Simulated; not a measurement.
# Cs3In: from a guess to a relaxed structure, part 2 of 2

Where does this trial cell of Cs3In go when cell and atoms are let free?

DFT PBE, scalar-relativistic, plane waves, PAW. Earlier steps stand in the parts before.

### 4 Relaxation repeated from the relaxed cell

Contents of input.yaml:

```yaml
crystal:
  lattice:
    - [0.0, 5.0490869734, 5.0490869734]
    - [5.0490869734, 0.0, 5.0490869734]
    - [5.0490869734, 5.0490869734, 0.0]
  atoms:
    - { symbol: Cs, position: [0.25, 0.25, 0.25] }
    - { symbol: Cs, position: [0.5, 0.5, 0.5] }
    - { symbol: Cs, position: [0.75, 0.75, 0.75] }
    - { symbol: In, position: [0.0, 0.0, 0.0] }
basis:
  ecutwfc: 420
kpoints:
  mp_grid: { grid: [8, 8, 8] }
hamiltonian:
  xc: pbe
scf:
  occupations: { method: gaussian, width: 0.1 }
output:
  forces: true
  stress: true
  eigenvalues: true
  write_density: true
  write_potential: true
  elf: true
  volumetric_format: npy
relax:
  adjacent_minimum: "off"
  f_tol: 0.01
  max_steps: 80
  cell: { stress_tol: 0.05 }
```

Run with:

```bash
$ dft run input.yaml --threads 1 --pin off --max-ram 2560MiB --backend cpu --events-out ev --progress --plain --runs-dir out
```

Standard output (excerpt; [...] marks lines left out):

```text
Warning: RAYON_NUM_THREADS=1 ignored (pool sized by the plan → 1); use --threads N
[...]
Pseudopotentials: kind: paw
Pseudopotential: Cs, paw, valence charge 9, recommended cutoff 420 eV (normal), Cs.paw
Pseudopotential: In, paw, valence charge 13, recommended cutoff 420 eV (normal), In.paw
Functional definition: PBE
[...]
Crystal: 4 atoms, lattice volume = 257.436 Å³
Basis set: ecut = 420 eV, 5029 PW (Γ), exchange–correlation on 96×96×96 points (8 copies of the dense FFT grid, shifted against one another)
Bands: 24, of which v1, the nominal top of the filled ones, is band 20 counted from 1 (19 counted from 0)
Symmetry: 48 space group operations
Space group: Fm-3m (ITA 225), of the structure as read, at distance tolerance 6.4e-5 Å
k-points: 29 of 512
[...]
SCF iter   1: F=—  HF=-22609.715561 eV  |F-HF|=—  |Δ(HF+E_count)|=         —  Δρ=1.28e-3  dr2=7.42e-3  ethr=1.77e-3  ⟨swp⟩=7.4  Hψ=3300  notcnv=0
[...]
  atom   2  Cs     0.00000000    -0.00000000    -0.00000000
  atom   3  Cs     0.00000000     0.00000000    -0.00000000
  atom   4  In    -0.00000000    -0.00000000     0.00000000
[...]
--- Stress (GPa, compression-positive) ---
        0.012221      -0.000000       0.000000
        0.000000       0.012221       0.000000
       -0.000000      -0.000000       0.012221
  P = ⅓ Tr σ = 0.0122 GPa (0.122 kbar)
--- Band table (eV; the first three rows and the last of 29) ---
[... band rows left out ...]
[...]
--- Relaxed structure (1 steps of the walk, 1 accepted, 1 SCFs on fresh bases) ---
  F+E_penalty+E_count = -22609.71623513 eV   max|allowed force component| = 8.674e-18 eV/Å   (the final SCF, on the basis selected at the relaxed cell)
  cell:  # Å, volume = 257.4356 Å³
    - [0.0, 5.0490869734, 5.0490869734]
    - [5.0490869734, 0.0, 5.0490869734]
    - [5.0490869734, 5.0490869734, 0.0]
  atoms:
    - { symbol: Cs, position: [0.25, 0.25, 0.25] }
    - { symbol: Cs, position: [0.5, 0.5, 0.5] }
    - { symbol: Cs, position: [0.75, 0.75, 0.75] }
    - { symbol: In, position: [0.0, 0.0, 0.0] }
```

Run time: 56 s. Hardware: 1 thread of Arm Neoverse N1, shared host; peak memory 0.53 GiB.

Relaxation path:

| step | E - E(step 1) (eV/cell) | largest force component (eV/Å) | pressure (GPa) | volume (Å³) |
| --- | --- | --- | --- | --- |
| 1 | 0.0000 | 0.0000 | 0.01 | 257.44 |
| 2 | 0.0000 | 0.0000 | 0.01 | 257.44 |

Step 1 is the start. Step 2 repeats the geometry before it on a plane-wave basis chosen anew for that cell, so its energy need not be comparable with the rows above.

Lengths and angles in the start's conventional setting:

|  | before | after | change |
| --- | --- | --- | --- |
| a (Å) | 10.098 | 10.098 | 0.0 % |
| b (Å) | 10.098 | 10.098 | 0.0 % |
| c (Å) | 10.098 | 10.098 | 0.0 % |
| volume (Å³/atom) | 64.36 | 64.36 | 0.0 % |
| shortest distance (Å) | 4.373 | 4.373 | 0.0 % |
| space group (0.01 Å) | Fm-3m | Fm-3m | same |

Forces and stress were held to the start's 48 operations: a distortion of lower symmetry was not tested.

Axes a, b and c in the maps are those of this run's conventional cell (a, b, c = 10.098, 10.098, 10.098 Å).

Density in a lattice plane of the grid's cell (edges 10.10 and 10.10 Å, at 0.000 of the third edge), which holds Cs and In.

Values in e/Å³, 12 rows by 12 columns:
```
 1.09  0.25  0.05  0.02  0.03  0.40  1.01  0.40  0.03  0.02  0.05  0.25
 0.07  0.05  0.03  0.02  0.02  0.03  0.07  0.03  0.02  0.02  0.03  0.05
 0.02  0.02  0.02  0.02  0.02  0.02  0.02  0.02  0.02  0.02  0.02  0.02
 0.07  0.03  0.02  0.02  0.03  0.05  0.07  0.05  0.03  0.02  0.02  0.03
 1.01  0.40  0.03  0.02  0.05  0.25  1.09  0.25  0.05  0.02  0.03  0.40
-0.06  1.01  0.07  0.02  0.07  1.09 12.95  1.09  0.07  0.02  0.07  1.01
 1.01  0.40  0.03  0.02  0.05  0.25  1.09  0.25  0.05  0.02  0.03  0.40
 0.07  0.03  0.02  0.02  0.03  0.05  0.07  0.05  0.03  0.02  0.02  0.03
 0.02  0.02  0.02  0.02  0.02  0.02  0.02  0.02  0.02  0.02  0.02  0.02
 0.07  0.05  0.03  0.02  0.02  0.03  0.07  0.03  0.02  0.02  0.03  0.05
 1.09  0.25  0.05  0.02  0.03  0.40  1.01  0.40  0.03  0.02  0.05  0.25
12.95  1.09  0.07  0.02  0.07  1.01 -0.06  1.01  0.07  0.02  0.07  1.09
```
Columns run along the first of these edges and rows up along the second, over one cell in 12 and 12 even steps from the bottom left corner. Atoms in the plane (fractional): Cs at (0.00, 0.50), Cs at (0.50, 0.00), In at (0.00, 0.00), In at (0.50, 0.50).

ELF in the same plane.

Ten even steps from '0' (0.00) to '9' (0.89):
```
023355201798589710255332
333554200389998300245533
445542100024542000124554
554321000000000000012345
222210001222222210001222
000000012345554321000000
542000124554445542100024
998300245533333554200389
589710255332023355201798
039820255330003355202893
589710255332023355201798
998300245533333554200389
542000124554445542100024
000000012345554321000000
222210001222222210001222
554321000000000000012345
445542100024542000124554
333554200389998300245533
023355201798589710255332
003355202893039820255330
```
Columns run along the first of these edges and rows up along the second, over one cell in 24 and 20 even steps from the bottom left corner. Atoms in the plane (fractional): Cs at (0.00, 0.50), Cs at (0.50, 0.00), In at (0.00, 0.00), In at (0.50, 0.50).

Both are smooth fields of the valence electrons: close to the nuclei they are not physical.

Outside the cores ELF peaks at 0.50 between the atoms, 1.9 Å from In.

### 5 Changed: mp_grid.grid [4, 4, 4]

input.yaml: that of step 4 with these lines changed.

```diff
@@ -13,3 +13,3 @@
 kpoints:
-  mp_grid: { grid: [8, 8, 8] }
+  mp_grid: { grid: [4, 4, 4] }
 hamiltonian:
@@ -20,12 +20,3 @@
   forces: true
+  eigenvalues: true
   stress: true
-  eigenvalues: true
-  write_density: true
-  write_potential: true
-  elf: true
-  volumetric_format: npy
-relax:
-  adjacent_minimum: "off"
-  f_tol: 0.01
-  max_steps: 80
-  cell: { stress_tol: 0.05 }
```

Run with:

```bash
$ dft run input.yaml --threads 1 --pin off --max-ram 2560MiB --backend cpu --events-out ev --progress --plain --runs-dir out
```

Standard output (excerpt; [...] marks lines left out):

```text
Warning: RAYON_NUM_THREADS=1 ignored (pool sized by the plan → 1); use --threads N
[...]
Pseudopotentials: kind: paw
Pseudopotential: Cs, paw, valence charge 9, recommended cutoff 420 eV (normal), Cs.paw
Pseudopotential: In, paw, valence charge 13, recommended cutoff 420 eV (normal), In.paw
Functional definition: PBE
[...]
Crystal: 4 atoms, lattice volume = 257.436 Å³
Basis set: ecut = 420 eV, 5029 PW (Γ), exchange–correlation on 96×96×96 points (8 copies of the dense FFT grid, shifted against one another)
Bands: 24, of which v1, the nominal top of the filled ones, is band 20 counted from 1 (19 counted from 0)
Symmetry: 48 space group operations
Space group: Fm-3m (ITA 225), of the structure as read, at distance tolerance 6.4e-5 Å
k-points: 8 of 64
[...]
SCF iter   1: F=—  HF=-22609.724007 eV  |F-HF|=—  |Δ(HF+E_count)|=         —  Δρ=1.27e-3  dr2=6.56e-3  ethr=1.77e-3  ⟨swp⟩=7.6  Hψ=921  notcnv=0
[...]
SCF iter   7: F=-22609.725015 eV  HF=-22609.725014 eV  |F-HF|=4.06e-8  |Δ(HF+E_count)|=   3.99e-7  Δρ=3.14e-6  dr2=3.51e-8  ethr=2.50e-10  ⟨swp⟩=6.8  Hψ=1188  notcnv=0
[...]
SCF converged after 7 iterations
Free energy (F): -22609.725015 eV
[...]
E sigma→0 (E₀):  -22609.703197 eV
Entropy (-TS):   -0.043634 eV (-10.909 meV/atom)
Fermi energy:    4.537217 eV
[...]
--- Forces (eV/Å), atoms counted from 1 ---
  atom   1  Cs    -0.00000000     0.00000000    -0.00000000
  atom   2  Cs     0.00000000    -0.00000000    -0.00000000
  atom   3  Cs     0.00000000     0.00000000     0.00000000
  atom   4  In    -0.00000000    -0.00000000    -0.00000000
[...]
--- Stress (GPa, compression-positive) ---
        0.050231       0.000000      -0.000000
        0.000000       0.050231       0.000000
        0.000000       0.000000       0.050231
  P = ⅓ Tr σ = 0.0502 GPa (0.502 kbar)
--- Band table (eV; the first three rows and the last of 8) ---
[... band rows left out ...]
[...]
```

Run time: 7.3 s. Hardware: 1 thread of Arm Neoverse N1, shared host; peak memory 0.43 GiB.

| run | ending | energy change | pressure (GPa) | gap (eV) | force (eV/Å) | cycles | time |
| --- | --- | --- | --- | --- | --- | --- | --- |
| step 4 | converged | 0 | 0.0 | 0.00 | 0.00 | - | 56 s |
| variant | converged | -2.2 meV/atom | 0.1 | 0.00 | 0.00 | 7 | 7.3 s |

Changing the k-point mesh moves the energy by -2.2 meV/atom. The energy is not variational in the mesh, so the sign tells nothing.

### 6 What came out

This closing draws on all 2 parts. Changes of volume or cell count from the first structure of part 1.

| quantity | value |
| --- | --- |
| symmetry at the end (tolerance 0.05 Å) | space group Fm-3m (No. 225) |
| conventional cell | a = 10.098 Å, b = 10.098 Å, c = 10.098 Å, α = 90.00°, β = 90.00°, γ = 90.00° |
| volume | 64.36 Å³/atom |
| energy over the elements | +0.11 eV/atom |
| gap on the mesh | none (metal) |

What this shows: The space group Fm-3m (No. 225) is kept, and the volume per atom grows by 12.4 % from the first guess. The formation energy is positive, so the separate elements lie lower. No finished test with a distortion of lower symmetry is shown, so the end may be a saddle point.
